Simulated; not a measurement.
# Iron, simple cubic under PBEsol: structure, energy and stiffness, part 2 of 3

Aim: take iron in the simple cubic structure, relax it, solve it on a dense k-mesh, then scale the cell to 7 volumes from 88 to 112 % of the relaxed one and try a fit of the equation of state. The start is antiferromagnetic (G-type). The k-meshes are 12×12×12 for the relaxation; 20×20×20 for the dense run; 14×14×14 for the volumes.

DFT, PBEsol, plane waves (420 eV) with PAW, scalar-relativistic. The steps go on from the part before.

## (3) The energy on a finer k-mesh

This is Fe in the simple cubic structure; at room conditions it is bcc.

The input, input.yaml:

```yaml
crystal:
  lattice:
    - [0.0, 2.2347725617, 2.2347725617]
    - [2.2347725617, 0.0, 2.2347725617]
    - [2.2347725617, 2.2347725617, 0.0]
  atoms:
    - { symbol: Fe, position: [0.0, 0.0, 0.0], spin: 2.5 }
    - { symbol: Fe, position: [0.5, 0.5, 0.5], spin: -2.5 }
hamiltonian:
  xc: pbesol
  pseudopotentials:
    kind: paw
    paw:
      Fe: "pseudopotentials/Fe.paw"
basis:
  ecutwfc: 420
  fft_grid_basis: typed
kpoints:
  mp_grid: { grid: [20, 20, 20], shift: [0, 0, 0] }
magnetization:
  spin_polarized: true
scf:
  occupations: { method: fermi_dirac, width: 0.05 }
output:
  write_density: true
  write_potential: true
  elf: true
  volumetric_format: npy
```

Log:

```text
Warning: <dir> the record states the generating functional pbe (its physics header spells it `PBE`), which answers neither for hamiltonian.xc's functional nor for the pbesol family's — results may be inconsistent (PPs are generated against a specific XC)
Warning: RAYON_NUM_THREADS=2 ignored (pool sized by the plan → 2); use --threads N
[... 6 set-up lines as earlier in the session ...]
Crystal: 2 atoms, lattice volume = 22.322 Å³
Basis set: ecut = 420 eV, 411 PW (Γ)
Bands: 23, of which v1, the nominal top of the filled ones, is band 16 counted from 1 (15 counted from 0)
[... 1 set-up line as earlier in the session ...]
Space group: Fm-3m (ITA 225), of the structure as read, at distance tolerance 2.8e-5 Å
Magnetic group: BNS 225.121 (UNI 1623), of the structure as read, at distance tolerance 2.8e-5 Å
k-points: 256 of 8000
[... 5 set-up lines as earlier in the session ...]
Starting moments: Σ|m| = 5 μB on 2 of 2 sites
Starting magnetic order: antiferromagnet; a translation exchanges its spin sublattices: spin-degenerate at every k-point
[... 2 set-up lines as earlier in the session ...]
SCF iter   1: F=—  HF=-8894.933246 eV  |F-HF|=—  |Δ(HF+E_count)|=         —  Δρ=1.38e-1 (↑1.38e-1 ↓1.38e-1)  dr2=2.81e0  dr2_m=2.84e0  M=0.000 μB ∫|m|=2.714 μB  β_m=0.30  ethr=3.10e-3  ⟨swp⟩=4.8  Hψ=22448  notcnv=0  defer=2
Mixer restart at iter 1: flushing history
preconditioner: auto → Kerker (q_TF=auto, 2.897 Å⁻¹)  [metal: Δε(μ)=0.004 eV  Ē_g=8.265 eV  σ=0.050 eV  W_gap=0.02  n_scr=14 (ndim 8)  ℏωp=31.4 eV  f_vac=0.000  D(μ)=5.70/eV (n_scr^D=112)]
spin=Collinear: Kerker preconditioning applied to the charge; magnetization (m = ρ↑ − ρ↓) channel mixes plain (no charge-response kernel on spin).
SCF iter   2: F=—  HF=-8893.817393 eV  |F-HF|=—  |Δ(HF+E_count)|=    1.12e0  Δρ=7.65e-2 (↑7.65e-2 ↓7.65e-2)  dr2=2.52e-1  dr2_m=1.09e0  M=0.000 μB ∫|m|=2.842 μB  β_m=0.45  ethr=3.10e-3  ⟨swp⟩=3.1  Hψ=12097  notcnv=0  defer=90
SCF iter   3: F=—  HF=-8894.982189 eV  |F-HF|=—  |Δ(HF+E_count)|=    1.16e0  Δρ=6.58e-2 (↑6.58e-2 ↓6.58e-2)  dr2=1.69e-2  dr2_m=8.80e-1  M=0.000 μB ∫|m|=2.217 μB  β_m=0.73  ethr=7.89e-4  ⟨swp⟩=3.2  Hψ=9570  notcnv=0  defer=90
SCF iter   4: F=—  HF=-8895.628725 eV  |F-HF|=—  |Δ(HF+E_count)|=   6.47e-1  Δρ=5.69e-2 (↑5.69e-2 ↓5.69e-2)  dr2=2.30e-2  dr2_m=6.46e-1  M=0.000 μB ∫|m|=1.297 μB  β_m=0.77  ethr=5.29e-5  ⟨swp⟩=3.1  Hψ=14745  notcnv=0  defer=99
SCF iter   5: F=—  HF=-8895.576898 eV  |F-HF|=—  |Δ(HF+E_count)|=   5.18e-2  Δρ=2.86e-2 (↑2.86e-2 ↓2.86e-2)  dr2=1.64e-2  dr2_m=1.61e-1  M=0.000 μB ∫|m|=0.627 μB  β_m=0.72  ethr=5.29e-5  ⟨swp⟩=3.0  Hψ=12628  notcnv=0  defer=98
SCF iter   6: F=—  HF=-8895.540443 eV  |F-HF|=—  |Δ(HF+E_count)|=   3.65e-2  Δρ=9.95e-3 (↑9.95e-3 ↓9.95e-3)  dr2=5.95e-2  dr2_m=1.47e-4  M=0.000 μB ∫|m|=0.050 μB  β_m=0.93  ethr=5.12e-5  ⟨swp⟩=2.6  Hψ=12335  notcnv=0  defer=115
SCF iter   7: F=—  HF=-8895.563146 eV  |F-HF|=—  |Δ(HF+E_count)|=   2.27e-2  Δρ=7.44e-3 (↑7.44e-3 ↓7.44e-3)  dr2=2.83e-3  dr2_m=1.04e-2  M=0.000 μB ∫|m|=0.167 μB  β_m=0.97  ethr=5.12e-5  ⟨swp⟩=2.6  Hψ=11462  notcnv=0  defer=118
SCF iter   8: F=—  HF=-8895.562326 eV  |F-HF|=—  |Δ(HF+E_count)|=   8.20e-4  Δρ=2.76e-3 (↑2.76e-3 ↓2.76e-3)  dr2=1.36e-4  dr2_m=1.53e-3  M=0.000 μB ∫|m|=0.067 μB  β_m=0.98  ethr=8.84e-6  ⟨swp⟩=2.1  Hψ=9794  notcnv=0  defer=118
SCF iter   9: F=—  HF=-8895.562226 eV  |F-HF|=—  |Δ(HF+E_count)|=   1.00e-4  Δρ=3.55e-4 (↑3.55e-4 ↓3.55e-4)  dr2=9.50e-5  dr2_m=2.41e-8  M=0.000 μB ∫|m|=0.000 μB  β_m=0.99  ethr=4.24e-7  ⟨swp⟩=2.7  Hψ=10178  notcnv=0  defer=118
SCF iter  10: F=—  HF=-8895.562221 eV  |F-HF|=—  |Δ(HF+E_count)|=   4.87e-6  Δρ=4.67e-5 (↑4.67e-5 ↓4.67e-5)  dr2=4.31e-7  dr2_m=2.83e-7  M=0.000 μB ∫|m|=0.001 μB  β_m=1.00  ethr=2.97e-7  ⟨swp⟩=2.0  Hψ=7804  notcnv=0  defer=118
SCF iter  11: F=—  HF=-8895.562221 eV  |F-HF|=—  |Δ(HF+E_count)|=   3.07e-7  Δρ=5.68e-6 (↑5.68e-6 ↓5.68e-6)  dr2=7.82e-9  dr2_m=2.57e-9  M=0.000 μB ∫|m|=0.000 μB  β_m=1.00  ethr=1.35e-9  ⟨swp⟩=2.3  Hψ=8883  notcnv=0  defer=118
SCF iter  12: F=—  HF=-8895.562221 eV  |F-HF|=—  |Δ(HF+E_count)|=   7.79e-9  Δρ=1.72e-6 (↑1.72e-6 ↓1.72e-6)  dr2=1.12e-9  dr2_m=2.60e-10  M=0.000 μB ∫|m|=0.000 μB  β_m=1.00  ethr=2.44e-11  ⟨swp⟩=2.3  Hψ=7556  notcnv=0  defer=118
SCF iter  13: F=-8895.562221 eV  HF=-8895.562221 eV  |F-HF|=8.37e-11  |Δ(HF+E_count)|=  9.28e-11  Δρ=4.23e-7 (↑4.23e-7 ↓4.23e-7)  dr2=1.01e-10  dr2_m=4.44e-12  M=0.000 μB ∫|m|=0.000 μB  ethr=3.49e-12  ⟨swp⟩=3.2  Hψ=16783  notcnv=0
SCF 1 converged in 13 iterations: F = -8895.562221 eV  dr2 = 1.01e-10
Initial density: read from a saved state, or passed on in memory by an earlier SCF of this step, an earlier step, the calling program or the single point that the run made first
Starting moments: Σ|m| = 5 μB on 2 of 2 sites; this step starts from the density that it was given
Initial wavefunctions: those read from a saved state, or passed on in memory by an earlier step or the calling program
the translation (0.5, 0.5, 0.5) carries every atom to within crystal.symmetry.tolerance of an atom of its element with the starting moment reversed, but both spin channels are solved: the run starts from a saved state that isn't shown to keep it, or this solve from the single point that its walk made first
iter 1 solved again at ethr=1.00e-12 eV; its pass at ethr=3.13e-6 eV (dr2=1.01e-10 eV) is discarded
SCF iter   1: F=—  HF=-8895.562221 eV  |F-HF|=—  |Δ(HF+E_count)|=         —  Δρ=4.25e-7 (↑4.25e-7 ↓4.25e-7)  dr2=1.01e-10  dr2_m=4.39e-12  M=0.000 μB ∫|m|=0.000 μB  ethr=1.00e-12  ⟨swp⟩=1.0  Hψ=59362  notcnv=0
preconditioner: auto → Kerker (q_TF=auto, 2.897 Å⁻¹)  [metal: Δε(μ)=0.004 eV  Ē_g=8.435 eV  σ=0.050 eV  W_gap=0.02  n_scr=14 (ndim 8)  ℏωp=31.4 eV  f_vac=0.000  D(μ)=4.48/eV (n_scr^D=64)]
spin=Collinear: Kerker preconditioning applied to the charge; magnetization (m = ρ↑ − ρ↓) channel mixes plain (no charge-response kernel on spin).
SCF iter   2: F=—  HF=-8895.797903 eV  |F-HF|=—  |Δ(HF+E_count)|=   2.36e-1  Δρ=9.15e-3 (↑5.64e-3 ↓9.15e-3)  dr2=6.69e-3  dr2_m=1.00e-2  M=-3.851 μB ∫|m|=3.922 μB  ethr=5.54e-6  ⟨swp⟩=1.2  Hψ=60185  notcnv=0
SCF iter   3: F=—  HF=-8895.802373 eV  |F-HF|=—  |Δ(HF+E_count)|=   4.47e-3  Δρ=3.14e-3 (↑3.14e-3 ↓7.29e-4)  dr2=2.01e-3  dr2_m=3.87e-4  M=-3.876 μB ∫|m|=3.960 μB  ethr=3.13e-6  ⟨swp⟩=1.0  Hψ=34178  notcnv=0
SCF iter   4: F=—  HF=-8895.802360 eV  |F-HF|=—  |Δ(HF+E_count)|=   1.38e-5  Δρ=1.23e-4 (↑1.23e-4 ↓9.14e-5)  dr2=6.04e-6  dr2_m=5.45e-7  M=-3.934 μB ∫|m|=4.023 μB  ethr=3.13e-6  ⟨swp⟩=1.0  Hψ=26360  notcnv=0
SCF iter   5: F=-8895.802360 eV  HF=-8895.802360 eV  |F-HF|=3.68e-8  |Δ(HF+E_count)|=   5.14e-7  Δρ=7.13e-6 (↑6.77e-6 ↓7.13e-6)  dr2=2.91e-8  dr2_m=1.10e-9  M=-3.934 μB ∫|m|=4.023 μB  ethr=3.13e-10  ⟨swp⟩=2.1  Hψ=31839  notcnv=0
SCF iter   6: F=-8895.802360 eV  HF=-8895.802360 eV  |F-HF|=3.68e-8  |Δ(HF+E_count)|=  7.64e-11  Δρ=7.13e-6 (↑6.75e-6 ↓7.13e-6)  dr2=2.90e-8  dr2_m=1.13e-9  M=-3.934 μB ∫|m|=4.023 μB  ethr=9.08e-11  ⟨swp⟩=1.2  Hψ=37073  notcnv=0
SCF 2 converged in 6 iterations: F = -8895.802360 eV  dr2 = 2.90e-8
the translation (0.5, 0.5, 0.5) carries every atom to within crystal.symmetry.tolerance of an atom of its element with the starting moment reversed, but both spin channels are solved: the run starts from a saved state that isn't shown to keep it, or this solve from the single point that its walk made first
iter 1 solved again at ethr=8.84e-11 eV; its pass at ethr=3.10e-3 eV (dr2=2.83e-8 eV) is discarded
SCF iter   1: F=—  HF=-8895.802360 eV  |F-HF|=—  |Δ(HF+E_count)|=         —  Δρ=7.13e-6 (↑6.75e-6 ↓7.13e-6)  dr2=2.90e-8  dr2_m=1.12e-9  M=-3.934 μB ∫|m|=4.023 μB  β_m=0.30  ethr=8.84e-11  ⟨swp⟩=1.0  Hψ=45558  notcnv=0
preconditioner: auto → Kerker (q_TF=auto, 2.897 Å⁻¹)  [metal: Δε(μ)=0.003 eV  Ē_g=8.786 eV  σ=0.050 eV  W_gap=0.02  n_scr=14 (ndim 8)  ℏωp=31.4 eV  f_vac=0.000  D(μ)=2.93/eV (n_scr^D=58)]
spin=Collinear: Kerker preconditioning applied to the charge; magnetization (m = ρ↑ − ρ↓) channel mixes plain (no charge-response kernel on spin).
SCF iter   2: F=-8895.802360 eV  HF=-8895.802360 eV  |F-HF|=7.67e-8  |Δ(HF+E_count)|=  7.49e-10  Δρ=1.41e-5 (↑1.41e-5 ↓6.11e-6)  dr2=8.54e-8  dr2_m=3.62e-9  M=-3.934 μB ∫|m|=4.023 μB  ethr=8.84e-11  ⟨swp⟩=2.9  Hψ=25580  notcnv=0
SCF 3 converged in 2 iterations: F = -8895.802360 eV  dr2 = 8.54e-8
WARN: the starting moments were not kept: 1 of 2 ended reversed and 1 kept their direction, counting a site from 0.1 of the cell's largest site moment. The largest reversed, site 0 (counted from 0, in the order of the report's site_moments_mub), started with +2.5 μB and closes at -1.9e0 μB in its sphere. The starting moments cancel, and the net magnetisation is 4.0e0 μB in size, over 0.1 of its absolute magnetisation of 4.0e0 μB. The SCF closed on another magnetic arrangement than the starting moments describe; that does not show which of the two is lower. This SCF took its magnetisation from a saved state (the deck's checkpoint.read, a session's seed or a resume), or from the single point or search that the run made first, and not from the starting moments. Where the run's atoms have moved since that state, how it is taken is a key of its own (checkpoint.density_extrapolation: follow_atoms, where typed, takes the whole of its magnetisation to them with its atoms, but for some exceptions; the density_extrapolation keyword of a session's seed is the same key). To be rid of a resumed run's state, run its deck in a fresh run directory. To be rid of the state of a single point that the run made first, give starting moments in the input or, where a deck that gives them still makes one, type scf.lower_state_search: off. To try another start, run it without that state.
SCF converged after 2 iterations
Magnetization: -3.9340 μB (14.0330 up, 17.9670 down)
Absolute magnetization: 4.0229 μB (∫|ρ↑−ρ↓|, with the PAW one-centre terms)
Spin contamination: 0.0340 ħ² per cell (⟨S²⟩ above its minimum at these occupations)
Per-site moments (μB) at R_I (Å): [(-1.9180162372881568, 0.9218436817012499), (-1.918058274758794, 0.9218436817012499)]
Free energy (F): -8895.802360 eV
Harris-Foulkes:  -8895.802360 eV  (|F-HF|=7.67e-8)
Internal energy: -8895.778510 eV  (E = F + TS)
E sigma→0 (E₀):  -8895.790435 eV
Entropy (-TS):   -0.023850 eV (-11.925 meV/atom)
Fermi energy:    19.018648 eV
--- Per-component energies (eV) ---
  E_band       = -411.820894
  E_kinetic    = 712.049588
  E_local      = -4263.188243  (includes V_loc(G=0)·N_el)
  E_nonlocal   = 443.049137
  E_hartree    = 1801.711131
  E_xc         = -235.536957
  E_vxc        = -304.628668  (∫ρ·V_xc dr)
  E_paw        = -2674.035109  (= ΣΔE_a)
  E_vpaw       = -602.526635  (= ΣTr[D̂ρ^β])
  E_aug_tail   = 0.001627  (compensation charges beyond the density's cutoff)
  E_ewald      = -4680.188088
  E_core_change = 0.358403  (= ΣΔE_core)
  E_smearing   = -0.023850  (= −TS)
  E_closure    = -0.000000  (closes the sum)
  Σ components = -8895.802360   (vs F -8895.802360, Δ=0.00e0)
--- Band table (eV; the first three rows and the last of 512) ---
  k-point 0 ↑: bands = ["-66.5567", "-66.2208", "-32.9362", "-32.9362", "-32.9362", "-32.3554", "-32.3554", "-32.3554", "10.5342", "15.7101", "15.7101", "16.3099", "16.3099", "16.3099", "21.5488", "21.5488", "21.5488", "22.3731", "22.3731", "31.6739", "33.3853", "33.3853", "33.3853"]
  k-point 1 ↑: bands = ["-66.5546", "-66.2228", "-32.9336", "-32.9329", "-32.9329", "-32.3603", "-32.3594", "-32.3594", "10.5977", "15.7362", "15.7362", "16.2976", "16.3434", "16.3434", "21.5181", "21.5262", "21.5262", "22.3060", "22.3060", "31.6765", "32.9258", "33.3865", "33.3865"]
  k-point 2 ↑: bands = ["-66.5482", "-66.2287", "-32.9258", "-32.9230", "-32.9230", "-32.3743", "-32.3708", "-32.3708", "10.7875", "15.8146", "15.8146", "16.2629", "16.4429", "16.4429", "21.4286", "21.4579", "21.4579", "22.1114", "22.1114", "31.1951", "32.4140", "33.3919", "33.3919"]
  k-point 255 ↓: bands = ["-68.6445", "-68.6443", "-35.2628", "-35.2628", "-34.8697", "-34.8696", "-34.4875", "-34.4875", "14.3986", "14.3986", "15.3072", "15.3073", "17.1775", "17.1776", "17.5665", "17.5667", "18.4322", "18.4322", "21.4292", "21.4292", "24.6918", "24.6919", "36.6402"]
```

Run time: 93 s. Hardware: 2 threads of Intel Xeon Platinum 8259CL at 2.50GHz (Skylake/Cascade Lake), shared host; peak memory 1.1 GiB.

Density in a lattice plane of the grid's cell (edges 3.16 and 3.16 Å, at 0.000 of the third edge), which holds Fe. It is the smooth density of the valence electrons, not physical close to the nuclei.

Values in e/Å³, 12 rows by 12 columns:
```
22.54 20.91  9.52  2.08  0.54  0.30  0.25  0.25  0.30  0.52  2.76 10.53
 7.22  9.52  6.31  2.08  0.62  0.33  0.25  0.24  0.25  0.33  0.77  2.76
 1.12  2.08  2.08  1.12  0.52  0.32  0.26  0.23  0.23  0.25  0.33  0.52
 0.40  0.54  0.62  0.52  0.39  0.30  0.25  0.23  0.22  0.23  0.25  0.30
 0.27  0.30  0.33  0.32  0.30  0.26  0.25  0.24  0.23  0.23  0.24  0.25
 0.24  0.25  0.25  0.26  0.25  0.25  0.24  0.25  0.25  0.26  0.25  0.25
 0.27  0.25  0.24  0.23  0.23  0.24  0.25  0.26  0.30  0.32  0.33  0.30
 0.40  0.30  0.25  0.23  0.22  0.23  0.25  0.30  0.39  0.52  0.62  0.54
 1.12  0.52  0.33  0.25  0.23  0.23  0.26  0.32  0.52  1.12  2.08  2.08
 7.22  2.76  0.77  0.33  0.25  0.24  0.25  0.33  0.62  2.08  6.31  9.52
22.54 10.53  2.76  0.52  0.30  0.25  0.25  0.30  0.54  2.08  9.52 20.91
35.69 22.54  7.22  1.12  0.40  0.27  0.24  0.27  0.40  1.12  7.22 22.54
```
Columns run along the first of these edges and rows up along the second, over one cell in 12 and 12 even steps from the bottom left corner. Atoms in the plane (fractional): Fe at (0.00, 0.00).

Spin density (up less down) in a lattice plane of the grid's cell (edges 3.16 and 3.16 Å, at 0.000 of the third edge), which holds Fe.

Ten even steps from ' ' (-5.21 e/Å³) to '@' (0.02 e/Å³):
```
::::--++##%%@@@@@@@@@@@@@@@@@@@@@@@@@@@@%%##++--
======**##%%@@@@@@@@@@@@@@@@@@@@@@@@@@@@@@%%##**
##****####%%@@@@@@@@@@@@@@@@@@@@@@@@@@@@@@@@%%%%
%%%%%%%%%%%%@@@@@@@@@@@@@@@@@@@@@@@@@@@@@@@@@@@@
@@@@@@@@@@@@@@@@@@@@@@@@@@@@@@@@@@@@@@@@@@@@@@@@
@@@@@@@@@@@@@@@@@@@@@@@@@@@@@@@@@@@@@@@@@@@@@@@@
@@@@@@@@@@@@@@@@@@@@@@@@@@@@@@@@@@@@@@@@@@@@@@@@
@@@@@@@@@@@@@@@@@@@@@@@@@@@@@@@@@@@@@@@@@@@@@@@@
@@@@@@@@@@@@@@@@@@@@@@@@@@@@@@@@@@@@@@@@@@@@@@@@
@@@@@@@@@@@@@@@@@@@@@@@@@@@@@@@@@@@@@@@@@@@@@@@@
@@@@@@@@@@@@@@@@@@@@@@@@@@@@@@@@@@@@@@@@@@@@@@@@
@@@@@@@@@@@@@@@@@@@@@@@@@@@@@@@@@@@@@@@@@@@@@@@@
@@@@@@@@@@@@@@@@@@@@@@@@@@@@@@@@@@@@@@@@@@@@@@@@
@@@@@@@@@@@@@@@@@@@@@@@@@@@@@@@@@@@@@@@@@@@@@@@@
@@@@@@@@@@@@@@@@@@@@@@@@@@@@@@@@@@@@@@@@@@@@@@@@
%%@@@@@@@@@@@@@@@@@@@@@@@@@@@@@@@@@@@@%%%%%%%%%%
##%%%%@@@@@@@@@@@@@@@@@@@@@@@@@@@@@@@@%%####****
==**##%%@@@@@@@@@@@@@@@@@@@@@@@@@@@@@@%%##**====
::--++##%%@@@@@@@@@@@@@@@@@@@@@@@@@@@@%%##++--::
  ..--**##%%@@@@@@@@@@@@@@@@@@@@@@@@@@%%##**--..
```
Columns run along the first of these edges and rows up along the second, over one cell in 24 and 20 even steps from the bottom left corner. Atoms in the plane (fractional): Fe at (0.00, 0.00).

## (4) The cell scaled to 88 % of its volume

The input, input.yaml:

```yaml
crystal:
  lattice:
    - [0.0, 2.1415467256, 2.1415467256]
    - [2.1415467256, 0.0, 2.1415467256]
    - [2.1415467256, 2.1415467256, 0.0]
  atoms:
    - { symbol: Fe, position: [0.0, 0.0, 0.0], spin: -1.918 }
    - { symbol: Fe, position: [0.5, 0.5, 0.5], spin: -1.918 }
hamiltonian:
  xc: pbesol
  pseudopotentials:
    kind: paw
    paw:
      Fe: "pseudopotentials/Fe.paw"
basis:
  ecutwfc: 420
  fft_grid_basis: typed
kpoints:
  mp_grid: { grid: [14, 14, 14], shift: [0, 0, 0] }
magnetization:
  spin_polarized: true
scf:
  occupations: { method: fermi_dirac, width: 0.05 }
  lower_state_search: "off"
output:
  stress: true
  write_density: true
  write_potential: true
  elf: true
  volumetric_format: npy
```

Log, cut to the lines that bear on the results:

```text
Warning: <dir> the record states the generating functional pbe (its physics header spells it `PBE`), which answers neither for hamiltonian.xc's functional nor for the pbesol family's — results may be inconsistent (PPs are generated against a specific XC)
Warning: RAYON_NUM_THREADS=2 ignored (pool sized by the plan → 2); use --threads N
[...]
[... 3 set-up lines as earlier in the session ...]
[...]
Crystal: 2 atoms, lattice volume = 19.643 Å³
Basis set: ecut = 420 eV, 387 PW (Γ)
[...]
Spin contamination: 0.0089 ħ² per cell (⟨S²⟩ above its minimum at these occupations)
Per-site moments (μB) at R_I (Å): [(-0.8263525999209904, 0.8833880243100001), (-0.8263525999209903, 0.8833880243100001)]
Free energy (F): -8895.259818 eV
[...]
E sigma→0 (E₀):  -8895.245810 eV
Entropy (-TS):   -0.028018 eV (-14.009 meV/atom)
Fermi energy:    22.195564 eV
[...]
--- Stress (GPa, compression-positive) ---
       45.045576      -0.000000       0.000000
       -0.000000      45.045576      -0.000000
        0.000000       0.000000      45.045576
  P = ⅓ Tr σ = 45.0456 GPa (450.456 kbar)
--- Band table (eV; the first three rows and the last of 208) ---
[... band rows left out ...]
[...]
```

Run time: 11 s. Hardware: 2 threads of Intel Xeon Platinum 8259CL at 2.50GHz (Skylake/Cascade Lake), shared host; peak memory 0.38 GiB.

## (5) The cell scaled to 92 % of its volume

input.yaml, as its differences from that of step 4:

```diff
@@ -2,5 +2,5 @@
   lattice:
-    - [0.0, 2.1415467256, 2.1415467256]
-    - [2.1415467256, 0.0, 2.1415467256]
-    - [2.1415467256, 2.1415467256, 0.0]
+    - [0.0, 2.1735148227, 2.1735148227]
+    - [2.1735148227, 0.0, 2.1735148227]
+    - [2.1735148227, 2.1735148227, 0.0]
   atoms:
@@ -26,5 +26 @@
   stress: true
-  write_density: true
-  write_potential: true
-  elf: true
-  volumetric_format: npy
```

Log, cut to the lines that bear on the results:

```text
Warning: <dir> the record states the generating functional pbe (its physics header spells it `PBE`), which answers neither for hamiltonian.xc's functional nor for the pbesol family's — results may be inconsistent (PPs are generated against a specific XC)
Warning: RAYON_NUM_THREADS=2 ignored (pool sized by the plan → 2); use --threads N
[...]
[... 3 set-up lines as earlier in the session ...]
[...]
Crystal: 2 atoms, lattice volume = 20.536 Å³
Basis set: ecut = 420 eV, 411 PW (Γ)
[...]
Magnetization: -2.7916 μB (14.6042 up, 17.3958 down)
Absolute magnetization: 2.8572 μB (∫|ρ↑−ρ↓|, with the PAW one-centre terms)
Spin contamination: 0.0192 ħ² per cell (⟨S²⟩ above its minimum at these occupations)
Per-site moments (μB) at R_I (Å): [(-1.3575869696454868, 0.89657486436375), (-1.3575869696454863, 0.89657486436375)]
Free energy (F): -8895.489455 eV
[...]
E sigma→0 (E₀):  -8895.476522 eV
Entropy (-TS):   -0.025866 eV (-12.933 meV/atom)
Fermi energy:    21.051356 eV
[...]
--- Stress (GPa, compression-positive) ---
       36.438268       0.000000      -0.000000
        0.000000      36.438268      -0.000000
        0.000000       0.000000      36.438268
  P = ⅓ Tr σ = 36.4383 GPa (364.383 kbar)
```

It took 7.2 s on 2 threads of Intel Xeon Platinum 8259CL at 2.50GHz (Skylake/Cascade Lake), shared host; peak memory 0.38 GiB.

## (6) The cell scaled to 96 % of its volume

input.yaml, as its differences from that of step 5:

```diff
@@ -2,5 +2,5 @@
   lattice:
-    - [0.0, 2.1735148227, 2.1735148227]
-    - [2.1735148227, 0.0, 2.1735148227]
-    - [2.1735148227, 2.1735148227, 0.0]
+    - [0.0, 2.20456923, 2.20456923]
+    - [2.20456923, 0.0, 2.20456923]
+    - [2.20456923, 2.20456923, 0.0]
   atoms:
```

Log, cut to the lines that bear on the results:

```text
Warning: <dir> the record states the generating functional pbe (its physics header spells it `PBE`), which answers neither for hamiltonian.xc's functional nor for the pbesol family's — results may be inconsistent (PPs are generated against a specific XC)
Warning: RAYON_NUM_THREADS=2 ignored (pool sized by the plan → 2); use --threads N
[...]
[... 3 set-up lines as earlier in the session ...]
[...]
Crystal: 2 atoms, lattice volume = 21.429 Å³
Basis set: ecut = 420 eV, 411 PW (Γ)
[...]
Magnetization: -3.3940 μB (14.3030 up, 17.6970 down)
Absolute magnetization: 3.4755 μB (∫|ρ↑−ρ↓|, with the PAW one-centre terms)
Spin contamination: 0.0270 ħ² per cell (⟨S²⟩ above its minimum at these occupations)
Per-site moments (μB) at R_I (Å): [(-1.6545591387975167, 0.9093848073750002), (-1.6545591387975165, 0.9093848073750002)]
Free energy (F): -8895.667764 eV
[...]
E sigma→0 (E₀):  -8895.655470 eV
Entropy (-TS):   -0.024588 eV (-12.294 meV/atom)
Fermi energy:    19.993490 eV
[...]
--- Stress (GPa, compression-positive) ---
       27.714723      -0.000000      -0.000000
       -0.000000      27.714723       0.000000
        0.000000       0.000000      27.714723
  P = ⅓ Tr σ = 27.7147 GPa (277.147 kbar)
```

It took 10 s on 2 threads of Intel Xeon Platinum 8259CL at 2.50GHz (Skylake/Cascade Lake), shared host; peak memory 0.37 GiB.

[end of part 2 of 3]
